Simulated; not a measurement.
# Spin polarisation of the 4d shell in Ag³⁺

How much does Ag³⁺ gain by aligning the spins in its 4d shell? The moment is raised step by step from zero.

Method: scalar-relativistic Kohn-Sham, PBEsol, spin-polarised, spherical densities, finite nucleus. Code: a radial shooting solver on a logarithmic mesh, Libxc functionals.

### Step 1. Starting point

| Item | Value |
| --- | --- |
| element | silver (Z = 47) |
| charge | +3 |
| electrons | 44 |
| configuration | [Kr] 4d(up 4, down 4) |
| nuclear rms radius | 4.5454 fm |

In the logs a row gives level, spin channel, occupation and eigenvalue; Etot, Ekin, Encl (electron-nucleus), Eh (Hartree) and Exc are energies, all in hartree; err is the last residual, it the number of iterations.

A shell typed twice in an input gives spin up, then spin down.

### Step 2. No moment

Input:

```text
Z 47
configuration [Kr] 4d4 4d4
relativity scalar-relativistic
functional pbe_sol,pbe_sol
spin polarised
nucleus finite rms 4.5454 fm
c 137.035999084
```

The program printed:

```text
1s      1   1.0000        -931.76250001
2s      1   1.0000        -138.44281007
2p      1   3.0000        -124.35628758
3s      1   1.0000         -26.55453961
3p      1   3.0000         -21.92802014
3d      1   5.0000         -14.62622950
4s      1   1.0000          -4.90907364
4p      1   3.0000          -3.55579052
4d      1   4.0000          -1.60686377
1s      2   1.0000        -931.76250001
2s      2   1.0000        -138.44281007
2p      2   3.0000        -124.35628758
3s      2   1.0000         -26.55453961
3p      2   3.0000         -21.92802014
3d      2   5.0000         -14.62622950
4s      2   1.0000          -4.90907364
4p      2   3.0000          -3.55579052
4d      2   4.0000          -1.60686377
Etot -5310.967103441842
Ekin 5517.035976402778
Encl -12777.849366737602
Eh 2095.133157919809
Exc -145.28687102682557
err 2.308906231929409e-09
it 14
```

The top filled level is 4d, -43.725 eV.

Sizes of the orbitals, from the radial functions (bohr):

```csv
level,occupation,energy (eV),<r>,outermost maximum (interpolated),90 % within,nodes
2s,2,-3767.2,0.1350,0.114,0.209,1
2p,6,-3383.9,0.1177,0.0912,0.192,0
3s,2,-722.59,0.3688,0.333,0.543,2
3p,6,-596.69,0.3677,0.326,0.553,1
3d,10,-398.00,0.3458,0.274,0.547,0
4s,2,-133.58,0.9057,0.821,1.31,3
4p,6,-96.758,0.9866,0.873,1.45,2
4d,8,-43.725,1.248,1.01,1.94,1
```

The radial density on a logarithmic grid:

```csv
r (bohr),4πr²ρ (e/bohr)
0.00139,2.240
0.00206,4.393
0.00308,8.464
0.00456,15.38
0.00674,26.15
0.0101,40.66
0.0149,54.38
0.0222,60.18
0.0329,54.94
0.0486,52.59
0.0726,67.97
0.107,74.66
0.159,54.65
0.237,56.42
0.351,54.45
0.524,21.88
0.775,18.06
1.15,14.18
1.71,4.087
2.53,0.5016
3.78,0.01694
```

### Step 3. moment 0.5 in 4d

Settings, as their differences from step 2:

```diff
@@ -1,3 +1,3 @@
 Z 47
-configuration [Kr] 4d4 4d4
+configuration [Kr] 4d4.25 4d3.75
 relativity scalar-relativistic
```

The program printed:

```text
1s      1   1.0000        -931.76236447
2s      1   1.0000        -138.44454466
2p      1   3.0000        -124.35758909
3s      1   1.0000         -26.55546769
3p      1   3.0000         -21.92907955
3d      1   5.0000         -14.62784987
4s      1   1.0000          -4.91613436
4p      1   3.0000          -3.56303424
4d      1   4.2500          -1.61391818
1s      2   1.0000        -931.76234502
2s      2   1.0000        -138.44078894
2p      2   3.0000        -124.35469874
3s      2   1.0000         -26.55335422
3p      2   3.0000         -21.92670261
3d      2   5.0000         -14.62434635
4s      2   1.0000          -4.90171089
4p      2   3.0000          -3.54824056
4d      2   3.7500          -1.59951273
Etot -5310.968903508053
Ekin 5517.0379731399935
Encl -12777.856213616742
Eh 2095.1382266378446
Exc -145.28888966914815
err 6.083466264557305e-09
it 14
```

Energy against step 2 (no moment): -0.049 eV. Highest occupied level: 4d down at -43.525 eV.

### Step 4. moment 1 in 4d

Settings, as their differences from step 3:

```diff
@@ -1,3 +1,3 @@
 Z 47
-configuration [Kr] 4d4.25 4d3.75
+configuration [Kr] 4d4.5 4d3.5
 relativity scalar-relativistic
```

The program printed:

```text
1s      1   1.0000        -931.76193825
2s      1   1.0000        -138.44599234
2p      1   3.0000        -124.35860296
3s      1   1.0000         -26.55613821
3p      1   3.0000         -21.92988057
3d      1   5.0000         -14.62920711
4s      1   1.0000          -4.92289793
4p      1   3.0000          -3.56997805
4d      1   4.5000          -1.62068477
1s      2   1.0000        -931.76189956
2s      2   1.0000        -138.43848159
2p      2   3.0000        -124.35282289
3s      2   1.0000         -26.55191172
3p      2   3.0000         -21.92512718
3d      2   5.0000         -14.62220068
4s      2   1.0000          -4.89404065
4p      2   3.0000          -3.54037729
4d      2   3.5000          -1.59185525
Etot -5310.974306035606
Ekin 5517.0439659179465
Encl -12777.876758279252
Eh 2095.1534341961924
Exc -145.29494787049356
err 8.210659345735e-09
it 14
```

E − E(step 2, no moment) = -0.196 eV. 4d down is the highest filled level (-43.317 eV).

### Step 5. moment 1.5 in 4d

Settings, as their differences from step 4:

```diff
@@ -1,3 +1,3 @@
 Z 47
-configuration [Kr] 4d4.5 4d3.5
+configuration [Kr] 4d4.75 4d3.25
 relativity scalar-relativistic
```

The program printed:

```text
1s      1   1.0000        -931.76122103
2s      1   1.0000        -138.44715277
2p      1   3.0000        -124.35932886
3s      1   1.0000         -26.55655088
3p      1   3.0000         -21.93042290
3d      1   5.0000         -14.63030090
4s      1   1.0000          -4.92936866
4p      1   3.0000          -3.57662756
4d      1   4.7500          -1.62717127
1s      2   1.0000        -931.76116353
2s      2   1.0000        -138.43588837
2p      2   3.0000        -124.35066030
3s      2   1.0000         -26.55021224
3p      2   3.0000         -21.92329400
3d      2   5.0000         -14.61979276
4s      2   1.0000          -4.88605685
4p      2   3.0000          -3.53219287
4d      2   3.2500          -1.58388047
Etot -5310.983318003295
Ekin 5517.05396244704
Encl -12777.91101294021
Eh 2095.1787849414254
Exc -145.30505245154882
err 8.89769857346561e-09
it 14
```

Energy against step 2 (no moment): -0.441 eV. 4d down is the highest filled level (-43.100 eV).

### Step 6. moment 2 in 4d

Settings, as their differences from step 5:

```diff
@@ -1,3 +1,3 @@
 Z 47
-configuration [Kr] 4d4.75 4d3.25
+configuration [Kr] 4d5 4d3
 relativity scalar-relativistic
```

The program printed:

```text
1s      1   1.0000        -931.76021241
2s      1   1.0000        -138.44802561
2p      1   3.0000        -124.35976647
3s      1   1.0000         -26.55670538
3p      1   3.0000         -21.93070619
3d      1   5.0000         -14.63113083
4s      1   1.0000          -4.93555032
4p      1   3.0000          -3.58298762
4d      1   5.0000          -1.63338431
1s      2   1.0000        -931.76013674
2s      2   1.0000        -138.43300957
2p      2   3.0000        -124.34821120
3s      2   1.0000         -26.54825587
3p      2   3.0000         -21.92120316
3d      2   5.0000         -14.61712275
4s      2   1.0000          -4.87775281
4p      2   3.0000          -3.52367869
4d      2   3.0000          -1.57557659
Etot -5310.995951014998
Ekin 5517.067975590271
Encl -12777.95899851778
Eh 2095.2142866931763
Exc -145.319214780665
err 9.099428554756788e-09
it 14
```

Energy against step 2 (no moment): -0.785 eV. The top filled level is 4d down, -42.874 eV.

### Step 7. Summary of results

```csv
moment (μB),E − E(0) (eV),ε(4d up) (eV),ε(4d down) (eV),splitting (eV)
0,0.000,-43.725,-43.725,0.000
0.5,-0.049,-43.917,-43.525,0.392
1,-0.196,-44.101,-43.317,0.784
1.5,-0.441,-44.278,-43.100,1.178
2,-0.785,-44.447,-42.874,1.573
```

At a moment of 2 μB the energy has fallen by 0.78 eV and the 4d levels split by 1.57 eV, 0.787 eV per μB. The Stoner form E = −I m²/4 would give I = 0.785 eV. The energy falls at every step.

Run times: 5 timed runs behind this needed 0.23 s of wall time each, on one thread (processor not recorded).
